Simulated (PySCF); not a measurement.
# C7H4FNSe: NMR shieldings, spin-spin couplings

Wanted: NMR shieldings, spin-spin couplings for C7H4FNSe (`N#C[Se]c1ccc(F)cc1`).

Programs: PySCF 2.14.0, with routines of our own; each step states its level. All values are computed. Atoms count from 0.

## 1. The system as given

14 atoms, charge 0, multiplicity 1; geometry from: GFN2-xTB.

## 2. Optimising the geometry at PBE0-D3(BJ)/def2-SVP

What the job is given:

```
{"job": {"xc": "PBE0", "basis": "def2-SVP", "d3": "d3bj", "grid": 1, "maxiter": 30, "shake": 0.01, "kind": "geom"}, "charge": 0, "multiplicity": 1}
N      3.794140     0.476220    -1.101890
C      3.240230    -0.026440    -0.235140
Se     2.385020    -0.860150     1.138070
C      0.655950    -0.367790     0.529410
C     -0.129820    -1.302860    -0.185670
C     -1.394130    -0.948730    -0.623950
C     -1.864390     0.311310    -0.342970
F     -3.085160     0.656510    -0.781280
C     -1.137550     1.249430     0.387430
C      0.123640     0.891830     0.821290
H      0.264930    -2.281080    -0.371330
H     -1.989390    -1.649360    -1.172950
H     -1.576600     2.230660     0.556800
H      0.705980     1.605370     1.374420
```

On the command line:

```sh
> OMP_NUM_THREADS=1 python heavy_run.py task.json out
```

This one command runs all jobs of the session in turn.

Output:

```text
step   0  E = -2823.91156691  max force = 0.032207
step   1  E = -2823.91495578  max force = 0.007174
step   2  E = -2823.91511773  max force = 0.001322
step   3  E = -2823.91508552  max force = 0.001977
step   4  E = -2823.91514159  max force = 0.000700
step   5  E = -2823.91515456  max force = 0.000488
step   6  E = -2823.91516357  max force = 0.000630
step   7  E = -2823.91517098  max force = 0.000412
optimisation converged
```

It took 2.7 min on 1 thread of Arm Neoverse V1, shared host; peak memory 0.8 GiB.

The steps of the relaxation:

```
step  energy from step 0 (eV)  largest force component (eV/Å)
   0                   0.0000                          1.6562
   1                  -0.0922                          0.3689
   2                  -0.0966                          0.0680
   3                  -0.0957                          0.1017
   4                  -0.0973                          0.0360
   5                  -0.0976                          0.0251
   6                  -0.0979                          0.0324
   7                  -0.0981                          0.0212
```

Close pairs (by a distance rule), those that changed most:

```
  bond  before (Å)  after (Å)  change (Å)
Se2–C3       1.898      1.921      +0.023
C4–H10       1.071      1.092      +0.021
C5–H11       1.071      1.091      +0.021
 C3–C4       1.415      1.396      -0.019
C1–Se2       1.820      1.838      +0.018
C9–H13       1.074      1.092      +0.017
 N0–C1       1.145      1.162      +0.017
 C5–C6       1.374      1.390      +0.016
```

The end geometry stands in the next job.

```
                         at the end point                value
  point group (found at 0.08 Å tolerance)                   C1
rotational constants (GHz, main isotopes)  2.405, 0.472, 0.455
                        dipole moment (D)                 3.79
```

## 3. NMR shieldings: PBE/pcJ-1 Se:dyall-v2z, non-relativistic

What the job is given:

```
{"job": {"kind": "hnmr", "xc": "PBE", "basis": {"default": "pcJ-1", "Se": "dyall-v2z"}, "rel": "nr"}, "charge": 0, "multiplicity": 1}
N      3.899053     0.156197    -1.359133
C      3.272601    -0.303005    -0.494822
Se     2.339443    -1.043470     0.904729
C      0.583856    -0.543912     0.306310
C     -0.193197    -1.468489    -0.394800
C     -1.476789    -1.121630    -0.806638
C     -1.958802     0.148633    -0.510856
F     -3.180101     0.484865    -0.904813
C     -1.197312     1.079298     0.188471
C      0.082166     0.725628     0.603588
H      0.206960    -2.457720    -0.626063
H     -2.107810    -1.820694    -1.358125
H     -1.615816     2.064882     0.398887
H      0.695528     1.441703     1.154021
```

With the program's defaults for keys left out, this is: PBE/pcJ-1 Se:dyall-v2z GIAO NMR shielding, non-relativistic, Gaussian nuclei, gas phase.

Output:

```text
non-relativistic SCF
coarse grid: 63904 points
cycle   1  E = -2824.2979433843  dE = -1.668e+01  |g| = 2.520e+00  |ddm| = 4.162e+00
cycle   2  E = -2823.6551964458  dE =  6.427e-01  |g| = 2.222e+00  |ddm| = 2.085e+00
cycle   3  E = -2823.5620512714  dE =  9.315e-02  |g| = 2.003e+00  |ddm| = 2.705e+00
cycle   4  E = -2824.3774638556  dE = -8.154e-01  |g| = 6.214e-01  |ddm| = 1.505e+00
cycle   5  E = -2824.4252687416  dE = -4.780e-02  |g| = 3.032e-01  |ddm| = 5.498e-01
cycle   6  E = -2824.4403531667  dE = -1.508e-02  |g| = 1.433e-01  |ddm| = 3.336e-01
cycle   7  E = -2824.4458679143  dE = -5.515e-03  |g| = 3.427e-02  |ddm| = 1.593e-01
cycle   8  E = -2824.4461311658  dE = -2.633e-04  |g| = 1.124e-02  |ddm| = 3.718e-02
cycle   9  E = -2824.4461665605  dE = -3.539e-05  |g| = 2.529e-03  |ddm| = 1.389e-02
cycle  10  E = -2824.4461682335  dE = -1.673e-06  |g| = 6.263e-04  |ddm| = 3.433e-03
final grid: 135616 points
cycle  11  E = -2824.4461567141  dE =  2.223e-07  |g| = 1.181e-03  |ddm| = 2.861e-03
cycle  12  E = -2824.4461555971  dE =  1.117e-06  |g| = 2.401e-03  |ddm| = 3.429e-03
cycle  13  E = -2824.4461570698  dE = -1.473e-06  |g| = 2.636e-04  |ddm| = 2.265e-03
cycle  14  E = -2824.4461570832  dE = -1.341e-08  |g| = 7.153e-05  |ddm| = 2.747e-04
cycle  15  E = -2824.4461570843  dE = -1.166e-09  |g| = 1.614e-05  |ddm| = 7.019e-05
converged SCF energy = -2824.4461570843
check of the scalar solution
cycle   1  E = -2824.4461570843  dE = -2.824e+03  |FDS-SDF| = 1.614e-05
cycle   2  E = -2824.4461570840  dE =  3.847e-10  |FDS-SDF| = 4.284e-05
converged, E = -2824.4461570840

Field gradients (au) and densities at the nuclei (bohr^-3)
atom        Vxx        Vyy        Vzz        centre      nuclear mean
  0 N      0.2365     0.5987    -0.8352        204.541        204.535
  1 C      0.0870     0.1012    -0.1882        125.926        125.924
  2 Se     1.2918     5.1901    -6.4820      26792.270      26771.885
  3 C      0.0562     0.1828    -0.2391        125.599        125.597
  4 C     -0.1308    -0.1520     0.2828        125.611        125.608
  5 C     -0.0826    -0.1225     0.2050        125.581        125.578
  6 C      0.0727     0.3573    -0.4299        125.608        125.606
  7 F     -1.1186    -1.6832     2.8018        445.445        445.419
  8 C     -0.0828    -0.1247     0.2075        125.582        125.579
  9 C     -0.1300    -0.1538     0.2838        125.611        125.609
 10 H     -0.1356    -0.1573     0.2928          0.478          0.478
 11 H     -0.1364    -0.1604     0.2968          0.475          0.475
 12 H     -0.1365    -0.1604     0.2969          0.475          0.475
 13 H     -0.1355    -0.1573     0.2928          0.478          0.478

Core orbital energies (eV)
atom   shell        mean    spread
  2 Se 1s       -12301.162   0.000
  2 Se 2s        -1561.936   0.000
  2 Se 3s         -206.371   0.000
  2 Se 4s          -20.044   0.000
  2 Se 2p        -1402.564   0.133
  2 Se 3p         -151.584   0.439
  2 Se 3d          -54.680   0.402

Shielding tensors (ppm)
atom      isotropic    diamagn.    paramagn.     s11        s22        s33       span
  0 N       -92.83      339.56     -432.39    -275.70    -246.73     243.95     519.65
  1 C        66.22      260.21     -193.99     -47.89     -40.51     287.07     334.96
  2 Se     1440.13     2997.80    -1557.67    1028.19    1397.01    1895.20     867.01
  3 C        50.58      257.31     -206.73     -38.56      51.79     138.51     177.07
  4 C        34.51      252.32     -217.81     -64.49      26.71     141.31     205.80
  5 C        57.91      256.35     -198.44     -25.33      42.73     156.33     181.66
  6 C         6.12      253.19     -247.07     -77.35      16.28      79.44     156.79
  7 F       256.13      477.18     -221.05     173.21     235.23     359.94     186.73
  8 C        57.41      256.27     -198.86     -26.57      42.66     156.13     182.69
  9 C        33.90      252.67     -218.77     -64.88      24.71     141.88     206.76
 10 H        23.42       30.62       -7.19      18.87      22.47      28.93      10.06
 11 H        24.16       29.28       -5.12      20.69      24.92      26.85       6.16
 12 H        24.12       30.12       -6.00      20.68      24.81      26.88       6.20
 13 H        23.38       31.29       -7.91      18.79      22.30      29.04      10.26
```

Run time: 51 s. Hardware: 1 thread of Arm Neoverse V1, shared host; peak memory 1.6 GiB.

## 4. Spin-spin couplings: PBE/pcJ-1 Se:dyall-v2z, non-relativistic

Settings changed since step 3:

```diff
@@ -1,2 +1,2 @@
-{"job": {"kind": "hnmr", "xc": "PBE", "basis": {"default": "pcJ-1", "Se": "dyall-v2z"}, "rel": "nr"}, "charge": 0, "multiplicity": 1}
+{"job": {"kind": "hj", "xc": "PBE", "basis": {"default": "pcJ-1", "Se": "dyall-v2z"}, "rel": "nr", "atoms": [2]}, "charge": 0, "multiplicity": 1}
 N      3.899053     0.156197    -1.359133
```

With the program's defaults for keys left out, this is: PBE/pcJ-1 Se:dyall-v2z indirect spin-spin coupling, non-relativistic, Gaussian nuclei, gas phase.

Output:

```text
non-relativistic SCF
coarse grid: 63904 points
cycle   1  E = -2824.2979433843  dE = -1.668e+01  |g| = 2.520e+00  |ddm| = 4.162e+00
cycle   2  E = -2823.6551964458  dE =  6.427e-01  |g| = 2.222e+00  |ddm| = 2.085e+00
cycle   3  E = -2823.5620512714  dE =  9.315e-02  |g| = 2.003e+00  |ddm| = 2.705e+00
cycle   4  E = -2824.3774638556  dE = -8.154e-01  |g| = 6.214e-01  |ddm| = 1.505e+00
cycle   5  E = -2824.4252687416  dE = -4.780e-02  |g| = 3.032e-01  |ddm| = 5.498e-01
cycle   6  E = -2824.4403531667  dE = -1.508e-02  |g| = 1.433e-01  |ddm| = 3.336e-01
cycle   7  E = -2824.4458679143  dE = -5.515e-03  |g| = 3.427e-02  |ddm| = 1.593e-01
cycle   8  E = -2824.4461311658  dE = -2.633e-04  |g| = 1.124e-02  |ddm| = 3.718e-02
cycle   9  E = -2824.4461665605  dE = -3.539e-05  |g| = 2.529e-03  |ddm| = 1.389e-02
cycle  10  E = -2824.4461682335  dE = -1.673e-06  |g| = 6.263e-04  |ddm| = 3.433e-03
final grid: 135616 points
cycle  11  E = -2824.4461567141  dE =  2.223e-07  |g| = 1.181e-03  |ddm| = 2.861e-03
cycle  12  E = -2824.4461555971  dE =  1.117e-06  |g| = 2.401e-03  |ddm| = 3.429e-03
cycle  13  E = -2824.4461570698  dE = -1.473e-06  |g| = 2.636e-04  |ddm| = 2.265e-03
cycle  14  E = -2824.4461570832  dE = -1.341e-08  |g| = 7.153e-05  |ddm| = 2.747e-04
cycle  15  E = -2824.4461570843  dE = -1.166e-09  |g| = 1.614e-05  |ddm| = 7.019e-05
converged SCF energy = -2824.4461570843
two-component SCF
cycle   1  E = -2824.4461570844  dE = -2.824e+03  |FDS-SDF| = 1.614e-05
cycle   2  E = -2824.4461570840  dE =  3.947e-10  |FDS-SDF| = 4.284e-05
converged, E = -2824.4461570840

Indirect spin-spin couplings
  i        j     bonds      J/Hz   K/1e19 T2/J   anisotropy/Hz
  2  77Se   0  15N    2       32.54     -139.46        30.7
  2  77Se   1  13C    1     -258.01     -445.79       228.4
  2  77Se   3  13C    1     -115.85     -200.17       129.6
  2  77Se   4  13C    2       13.33       23.03        18.5
  2  77Se   5  13C    3        2.13        3.68        13.0
  2  77Se   6  13C    4        1.81        3.12         5.5
  2  77Se   7  19F    5        4.24        1.96        16.7
  2  77Se   8  13C    3        1.26        2.18        12.6
  2  77Se   9  13C    2        8.92       15.42        18.2
  2  77Se  10   1H    3        3.24        1.41         7.5
  2  77Se  11   1H    4        1.13        0.49         3.0
  2  77Se  12   1H    4        0.89        0.39         2.9
  2  77Se  13   1H    3        2.49        1.08         7.5
```

It took 47 s on 1 thread of Arm Neoverse V1, shared host; peak memory 1.5 GiB.

## 5. NMR shieldings: PBE/pcJ-1 Se:dyall-v2z, spin-free

Settings changed since step 4:

```diff
@@ -1,2 +1,2 @@
-{"job": {"kind": "hj", "xc": "PBE", "basis": {"default": "pcJ-1", "Se": "dyall-v2z"}, "rel": "nr", "atoms": [2]}, "charge": 0, "multiplicity": 1}
+{"job": {"kind": "hnmr", "xc": "PBE", "basis": {"default": "pcJ-1", "Se": "dyall-v2z"}, "rel": "sf"}, "charge": 0, "multiplicity": 1}
 N      3.899053     0.156197    -1.359133
```

With the program's defaults for keys left out, this is: PBE/pcJ-1 Se:dyall-v2z GIAO NMR shielding, spin-free X2C, Gaussian nuclei, gas phase.

Output:

```text
spin-free SCF
coarse grid: 63904 points
cycle   1  E = -2852.9516937634  dE =  1.349e+00  |g| = 7.476e-01  |ddm| = 4.112e+00
cycle   2  E = -2852.4441038562  dE =  5.076e-01  |g| = 1.645e+00  |ddm| = 1.855e+00
cycle   3  E = -2852.9832415705  dE = -5.391e-01  |g| = 5.702e-01  |ddm| = 1.560e+00
cycle   4  E = -2853.0510291810  dE = -6.779e-02  |g| = 1.411e-01  |ddm| = 4.185e-01
cycle   5  E = -2853.0531708490  dE = -2.142e-03  |g| = 9.053e-02  |ddm| = 1.770e-01
cycle   6  E = -2853.0551562500  dE = -1.985e-03  |g| = 2.749e-02  |ddm| = 9.964e-02
cycle   7  E = -2853.0553571807  dE = -2.009e-04  |g| = 8.108e-03  |ddm| = 3.630e-02
cycle   8  E = -2853.0553704621  dE = -1.328e-05  |g| = 1.516e-03  |ddm| = 8.822e-03
cycle   9  E = -2853.0553709818  dE = -5.197e-07  |g| = 9.867e-04  |ddm| = 2.965e-03
final grid: 135616 points
cycle  10  E = -2853.0555350923  dE =  4.164e-07  |g| = 2.119e-03  |ddm| = 3.281e-03
cycle  11  E = -2853.0555325582  dE =  2.534e-06  |g| = 3.817e-03  |ddm| = 5.024e-03
cycle  12  E = -2853.0555357889  dE = -3.231e-06  |g| = 5.869e-04  |ddm| = 3.555e-03
cycle  13  E = -2853.0555357503  dE =  3.851e-08  |g| = 6.901e-04  |ddm| = 8.197e-04
cycle  14  E = -2853.0555358482  dE = -9.787e-08  |g| = 2.423e-04  |ddm| = 5.810e-04
cycle  15  E = -2853.0555358585  dE = -1.027e-08  |g| = 4.050e-05  |ddm| = 1.685e-04
cycle  16  E = -2853.0555358589  dE = -4.220e-10  |g| = 6.329e-06  |ddm| = 3.838e-05
converged SCF energy = -2853.0555358589
check of the scalar solution
cycle   1  E = -2853.0555358588  dE = -2.853e+03  |FDS-SDF| = 6.329e-06
cycle   2  E = -2853.0555358588  dE = -4.547e-12  |FDS-SDF| = 1.471e-05
converged, E = -2853.0555358588

Field gradients (au) and densities at the nuclei (bohr^-3)
atom        Vxx        Vyy        Vzz        centre      nuclear mean
  0 N      0.2347     0.5956    -0.8303        205.848        205.842
  1 C      0.0868     0.1010    -0.1878        126.512        126.510
  2 Se     1.4604     5.4387    -6.8990      36632.024      36583.632
  3 C      0.0569     0.1830    -0.2398        126.183        126.180
  4 C     -0.1307    -0.1511     0.2818        126.191        126.189
  5 C     -0.0824    -0.1219     0.2042        126.161        126.158
  6 C      0.0721     0.3573    -0.4294        126.189        126.187
  7 F     -1.1229    -1.6870     2.8099        450.238        450.218
  8 C     -0.0826    -0.1241     0.2067        126.162        126.160
  9 C     -0.1299    -0.1530     0.2829        126.191        126.189
 10 H     -0.1356    -0.1572     0.2928          0.478          0.478
 11 H     -0.1363    -0.1604     0.2967          0.475          0.475
 12 H     -0.1364    -0.1604     0.2968          0.475          0.475
 13 H     -0.1355    -0.1572     0.2928          0.478          0.478
without picture change
  2 Se                          -7.1196                     58410.937

Core orbital energies (eV)
atom   shell        mean    spread
  2 Se 1s       -12490.809   0.000
  2 Se 2s        -1605.696   0.000
  2 Se 3s         -213.542   0.000
  2 Se 4s          -20.359   0.000
  2 Se 2p        -1412.416   0.134
  2 Se 3p         -153.095   0.443
  2 Se 3d          -53.350   0.412

vertical triplet (scalar unrestricted SCF): 4.098 eV

Shielding tensors (ppm)
atom      isotropic    diamagn.    paramagn.     s11        s22        s33       span
  0 N       -91.43      339.65     -431.08    -272.83    -245.80     244.33     517.15
  1 C        65.35      260.17     -194.82     -49.10     -41.81     286.98     336.08
  2 Se     1406.02     3010.58    -1604.56     994.68    1380.58    1842.79     848.11
  3 C        48.65      257.59     -208.95     -39.12      48.37     136.69     175.82
  4 C        34.82      252.43     -217.61     -63.67      26.90     141.22     204.89
  5 C        57.98      256.43     -198.45     -25.15      42.93     156.16     181.31
  6 C         6.07      253.25     -247.19     -77.31      16.18      79.32     156.63
  7 F       255.86      477.31     -221.45     172.48     235.55     359.53     187.05
  8 C        57.47      256.35     -198.88     -26.40      42.85     155.95     182.35
  9 C        34.16      252.79     -218.63     -64.14      24.88     141.74     205.88
 10 H        23.42       30.62       -7.19      18.89      22.50      28.87       9.98
 11 H        24.16       29.28       -5.13      20.70      24.93      26.84       6.15
 12 H        24.12       30.13       -6.01      20.69      24.81      26.87       6.18
 13 H        23.38       31.31       -7.93      18.81      22.33      28.99      10.18
```

Wall time 1.8 min (1 thread of Arm Neoverse V1, shared host); peak memory 1.6 GiB.

## 6. Shieldings side by side

```
                                             run     Se2    C3     N0    C1    C4     F7    C9     time
step 3, PBE/pcJ-1 Se:dyall-v2z, non-relativistic  1440.1  50.6  -92.8  66.2  34.5  256.1  33.9     51 s
       step 5, PBE/pcJ-1 Se:dyall-v2z, spin-free  1406.0  48.6  -91.4  65.4  34.8  255.9  34.2  1.8 min
```

## 7. Summary of results

```
                                                                   quantity                                                                                             value
                                                                point group                                                                                                C1
                                       rotational constants (main isotopes)                                                                              2.41, 0.47, 0.46 GHz
              shieldings (step 3, PBE/pcJ-1 Se:dyall-v2z, non-relativistic)  N0 -92.8, C1 66.2, Se2 1440.1, C3 50.6, C4 34.5, C5 57.9, C6 6.1, F7 256.1, C8 57.4, C9 33.9 ppm
largest reduced coupling (step 4, PBE/pcJ-1 Se:dyall-v2z, non-relativistic)                                                         Se2–C1: J = -258.0 Hz, K = -446·10¹⁹ T²/J
                     shieldings (step 5, PBE/pcJ-1 Se:dyall-v2z, spin-free)  N0 -91.4, C1 65.4, Se2 1406.0, C3 48.6, C4 34.8, C5 58.0, C6 6.1, F7 255.9, C8 57.5, C9 34.2 ppm
```

In words: Relaxing lowered the energy by 0.098 eV in 7 steps; the close pair that moved most is Se2–C3, from 1.898 to 1.921 Å. In step 3, Se2 has the widest tensor, 867 ppm. Se2 moves most between the runs, by 34 ppm; the labels say what changes from run to run.
